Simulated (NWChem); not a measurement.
# CoCl3 (SMILES [Cl][Co]([Cl])[Cl]) at 4 levels

Aim: a comparison of 4 runs (UHF/def2-SVP, UPBE0/def2-SVPD, UM06-2X/3-21G, UPBE0/def2-SVP) of CoCl3. 

Program for the calculation: NWChem 7.3.0.

## 1. The molecule

The species is CoCl3 (4 atoms), meant as a quintet with charge 0. SMILES: `[Cl][Co]([Cl])[Cl]`. Geometry: a GFN2-xTB relaxation, a rough one for these elements and not checked as a minimum.

Bond lengths: Co1–Cl2 2.051 Å, Co1–Cl3 2.051 Å, Co1–Cl4 2.051 Å. Angles: Cl2–Co1–Cl3 120.0°, Cl2–Co1–Cl4 120.0°, Cl3–Co1–Cl4 120.0°.

## 2. Energy and forces at UHF/def2-SVP (run 1)

File cl3co.xyz:

```xyz
4
Cl3Co gradient
Co    -0.000010     0.000000    -0.000880
Cl     2.050990    -0.026090     0.012650
Cl    -1.002670     1.789300    -0.016110
Cl    -1.048310    -1.763210     0.004340
```

File cl3co.nw:

```
start cl3co
title "Cl3Co gradient"
memory 2200 mb

geometry units angstroms noautosym nocenter noautoz
load cl3co.xyz
end

basis spherical bse
Co library def2-SVP
Cl library def2-SVP
end

scf
nopen 4
uhf
thresh 1e-08
maxiter 80
print medium
end

task scf gradient
```

Command:

```bash
nwchem cl3co.nw > cl3co.out
```

Output:

```text
[...]
  functions       =    85
[...]
  wavefunction    = UHF
[...]
         Total SCF energy =  -2759.348014694026
      One electron energy =  -4779.849693962386
      Two electron energy =   1536.124387487947
 Nuclear repulsion energy =    484.377291780412
                       Sz =      2.0000
                 Sz(Sz+1) =      6.0000
                      S^2 =      6.0223
[...]
                         UHF ENERGY GRADIENTS
    atom               coordinates                        gradient
                 x          y          z           x          y          z
   1 Co     -0.000019   0.000000  -0.001663    0.000006   0.000068   0.000006
   2 Cl      3.875809  -0.049303   0.023905   -0.042900   0.000549  -0.000261
   3 Cl     -1.894772   3.381287  -0.030443    0.020992  -0.037456   0.000341
   4 Cl     -1.981019  -3.331984   0.008201    0.021901   0.036839  -0.000087
[...]
```

Run time: 63 s. Hardware: 1 thread of Intel Xeon Platinum 8259CL at 2.50GHz (Skylake/Cascade Lake), shared host; peak memory 0.11 GiB.

## 3. Energy and gradient at UPBE0/def2-SVPD (run 2)

File work.nw:

```
START work
TITLE "Cl3Co gradient"
memory 2200 mb

GEOMETRY units angstrom noautosym nocenter noautoz
Co    -0.000010     0.000000    -0.000880
Cl     2.050990    -0.026090     0.012650
Cl    -1.002670     1.789300    -0.016110
Cl    -1.048310    -1.763210     0.004340
END

BASIS spherical bse
* library def2-SVPD
END

DFT
xc pbe0
mult 5
grid fine
convergence energy 1e-08
iterations 100
mulliken
print low
END

TASK dft gradient
```

Command:

```bash
nwchem work.nw > work.out
```

Output:

```text
[...]
 d= 0,ls=0.0,diis     1  -2762.1420780061 -3.25D+03  3.82D-03  1.63D-01     6.7
[...]
 d= 0,ls=0.0,diis    13  -2762.1957923757 -6.72D-10  1.14D-07  5.86D-11    70.3
[...]
         Total DFT energy =    -2762.195792375726
      One electron energy =    -4783.408004808964
           Coulomb energy =     1680.178215016420
    Exchange-Corr. energy =     -143.343294363594
 Nuclear repulsion energy =      484.377291780411
[...]
      Total Density - Mulliken Population Analysis
     ---------------------------------------------
    Atom       Charge   Shell Charges
 -----------   ------   -------------------------------------------------------
    1 Co  27    26.28   2.00  2.00  2.00  0.48  0.07  6.00  6.01  0.65  0.00  5.49  1.58  0.00
    2 Cl  17    17.24   2.00  1.98  1.28  0.67 -0.04  5.93  2.13  3.08  0.15  0.02  0.02
    3 Cl  17    17.24   2.00  1.98  1.28  0.67 -0.04  5.93  2.13  3.08  0.15  0.02  0.02
    4 Cl  17    17.24   2.00  1.98  1.28  0.67 -0.04  5.93  2.13  3.08  0.15  0.02  0.02
[...]
      <S2> =      6.0152 (Exact =     6.0000)
                         DFT ENERGY GRADIENTS
    atom               coordinates                        gradient
                 x          y          z           x          y          z
   1 Co     -0.000019   0.000000  -0.001663    0.000006   0.000054   0.000002
   2 Cl      3.875809  -0.049303   0.023905   -0.023450   0.000300  -0.000142
   3 Cl     -1.894772   3.381287  -0.030443    0.011479  -0.020482   0.000187
   4 Cl     -1.981019  -3.331984   0.008201    0.011966   0.020127  -0.000047
 Task  times  cpu:       83.1s     wall:       83.1s
 Total times  cpu:       83.1s     wall:       83.1s
```

It took 84 s on 1 thread of Intel Xeon Platinum 8259CL at 2.50GHz (Skylake/Cascade Lake), shared host; peak memory 0.14 GiB.

## 4. Energy and gradient at UM06-2X/3-21G (run 3)

File struct.nw:

```
start struct
title "Cl3Co M06-2X"
memory 2200 mb

geometry units angstroms noautosym nocenter noautoz
  Co   -0.000010    0.000000   -0.000880
  Cl    2.050990   -0.026090    0.012650
  Cl   -1.002670    1.789300   -0.016110
  Cl   -1.048310   -1.763210    0.004340
end

basis "ao basis" spherical bse
  * library 3-21G
end

dft
  xc m06-2x
  mult 5
  grid xfine
  convergence energy 1e-08
  iterations 100
  mulliken
end

task dft gradient
```

Command:

```bash
nwchem struct.nw > struct.out
```

Output:

```text
[...]
          Wavefunction type:  spin polarized.
          No. of atoms     :     4
          No. of electrons :    78
[...]
          Charge           :     0
          Spin multiplicity:     5
[...]
          AO basis - number of functions:    66
[...]
              XC Information
              --------------
                       M06-2X Method XC Functional
                     Hartree-Fock (Exact) Exchange  0.540
                        M06-2X Exchange Functional  1.000
                      M06-2X Correlation Potential  1.000
[...]
 d= 0,ls=0.0,diis     1  -2749.7311747409 -3.23D+03  1.67D-02  8.71D-01     3.9
[...]
 d= 0,ls=0.0,diis    16  -2749.9148974675 -3.14D-10  2.88D-08  2.26D-12    50.4
[...]
         Total DFT energy =    -2749.914897467485
      One electron energy =    -4766.253883124157
           Coulomb energy =     1675.776694214005
    Exchange-Corr. energy =     -143.815000337745
 Nuclear repulsion energy =      484.377291780411
[...]
      Total Density - Mulliken Population Analysis
     ---------------------------------------------
    Atom       Charge   Shell Charges
 -----------   ------   -------------------------------------------------------
    1 Co  27    26.26   2.00  2.00  6.00  2.00  5.98  0.78  1.02 -0.11 -0.07  3.41  3.27
    2 Cl  17    17.25   2.00  1.96  5.90  1.16  3.07  0.86  2.30
    3 Cl  17    17.25   2.00  1.96  5.90  1.16  3.07  0.86  2.30
    4 Cl  17    17.25   2.00  1.96  5.90  1.16  3.07  0.86  2.30
[...]
      <S2> =      6.0123 (Exact =     6.0000)
[...]
  wavefunction    = open shell
                         DFT ENERGY GRADIENTS
    atom               coordinates                        gradient
                 x          y          z           x          y          z
   1 Co     -0.000019   0.000000  -0.001663    0.000075   0.000107   0.000018
   2 Cl      3.875809  -0.049303   0.023905   -0.044715   0.000506  -0.000275
   3 Cl     -1.894772   3.381287  -0.030443    0.021799  -0.039141   0.000352
   4 Cl     -1.981019  -3.331984   0.008201    0.022842   0.038527  -0.000095
[...]
```

It took 59 s on 1 thread of Intel Xeon Platinum 8259CL at 2.50GHz (Skylake/Cascade Lake), shared host; peak memory 0.13 GiB.

## 5. Energy and gradient at UPBE0/def2-SVP (run 4)

File geom.nw:

```
start geom
title "Cl3Co"
memory 2200 mb
geometry units angstrom noautosym nocenter noautoz
  Co      -0.000010       0.000000      -0.000880
  Cl       2.050990      -0.026090       0.012650
  Cl      -1.002670       1.789300      -0.016110
  Cl      -1.048310      -1.763210       0.004340
end
basis "ao basis" spherical bse
  * library def2-SVP
end
dft
  xc pbe0
  mult 5
  grid xfine
  convergence energy 1e-08
  iterations 100
  mulliken
  print medium
end
task dft gradient
```

Command:

```bash
nwchem geom.nw > geom.out
```

Output:

```text
[...]
          Wavefunction type:  spin polarized.
          No. of atoms     :     4
          No. of electrons :    78
[...]
          Charge           :     0
          Spin multiplicity:     5
[...]
          AO basis - number of functions:    85
[...]
              XC Information
              --------------
                         PBE0 Method XC Functional
                     Hartree-Fock (Exact) Exchange  0.250
          PerdewBurkeErnzerhof Exchange Functional  0.750
            Perdew 1991 LDA Correlation Functional  1.000 local
           PerdewBurkeErnz. Correlation Functional  1.000 non-local
[...]
 d= 0,ls=0.0,diis     1  -2762.1159520936 -3.25D+03  3.91D-03  1.20D-01     4.4
[...]
 d= 0,ls=0.0,diis    13  -2762.1664401129 -1.11D-09  1.45D-07  5.47D-10    48.1
[...]
         Total DFT energy =    -2762.166440112893
      One electron energy =    -4784.485321359713
           Coulomb energy =     1681.365710709552
    Exchange-Corr. energy =     -143.424121243143
 Nuclear repulsion energy =      484.377291780411
[...]
      Total Density - Mulliken Population Analysis
     ---------------------------------------------
    Atom       Charge   Shell Charges
 -----------   ------   -------------------------------------------------------
    1 Co  27    26.45   2.00  2.00  2.00  0.62 -0.07  6.00  6.00  0.78  5.50  1.62  0.00
    2 Cl  17    17.18   2.00  1.99  1.27  0.68  5.93  2.13  3.17  0.02
    3 Cl  17    17.18   2.00  1.99  1.27  0.68  5.93  2.13  3.17  0.02
    4 Cl  17    17.18   2.00  1.99  1.27  0.68  5.93  2.13  3.17  0.02
[...]
      <S2> =      6.0103 (Exact =     6.0000)
[...]
  wavefunction    = open shell
                         DFT ENERGY GRADIENTS
    atom               coordinates                        gradient
                 x          y          z           x          y          z
   1 Co     -0.000019   0.000000  -0.001663    0.000006   0.000055  -0.000006
   2 Cl      3.875809  -0.049303   0.023905   -0.020774   0.000266  -0.000123
   3 Cl     -1.894772   3.381287  -0.030443    0.010171  -0.018148   0.000168
   4 Cl     -1.981019  -3.331984   0.008201    0.010597   0.017826  -0.000039
[...]
```

It took 56 s on 1 thread of Intel Xeon Platinum 8259CL at 2.50GHz (Skylake/Cascade Lake), shared host; peak memory 0.14 GiB.

## 6. Overview of the runs

| run | level | iteration cap | module | energy (Eh) | dipole moment (D) | HOMO energy (eV) | LUMO energy (eV) | wall time |
| --- | --- | --- | --- | --- | --- | --- | --- | --- |
| 1 | UHF/def2-SVP | 80 | scf | -2759.348015 | 0.01 | -12.06 | -0.36 | 63 s |
| 2 | UPBE0/def2-SVPD | 100 | dft | -2762.195792 | – | – | – | 84 s |
| 3 | UM06-2X/3-21G | 100 | dft | -2749.914897 | 0.01 | -10.72 | -4.81 | 59 s |
| 4 | UPBE0/def2-SVP | 100 | dft | -2762.166440 | 0.00 | -8.97 | -4.92 | 56 s |

## 7. Outcome

| quantity | value |
| --- | --- |
| run 4: total energy | -2762.16644 Eh |
| run 4: dipole moment | 0.00 D |
| run 4: HOMO energy (highest over α and β) | -8.97 eV |
| run 4: LUMO energy (lowest over α and β) | -4.92 eV |
| run 4: ⟨S²⟩ | 6.010 |
| run 4: largest force on an atom | 1.070 eV/Å |

**Reading.** Totals of different functionals can't be ranked against each other. All runs together took 4.4 min, the longest 84 s.
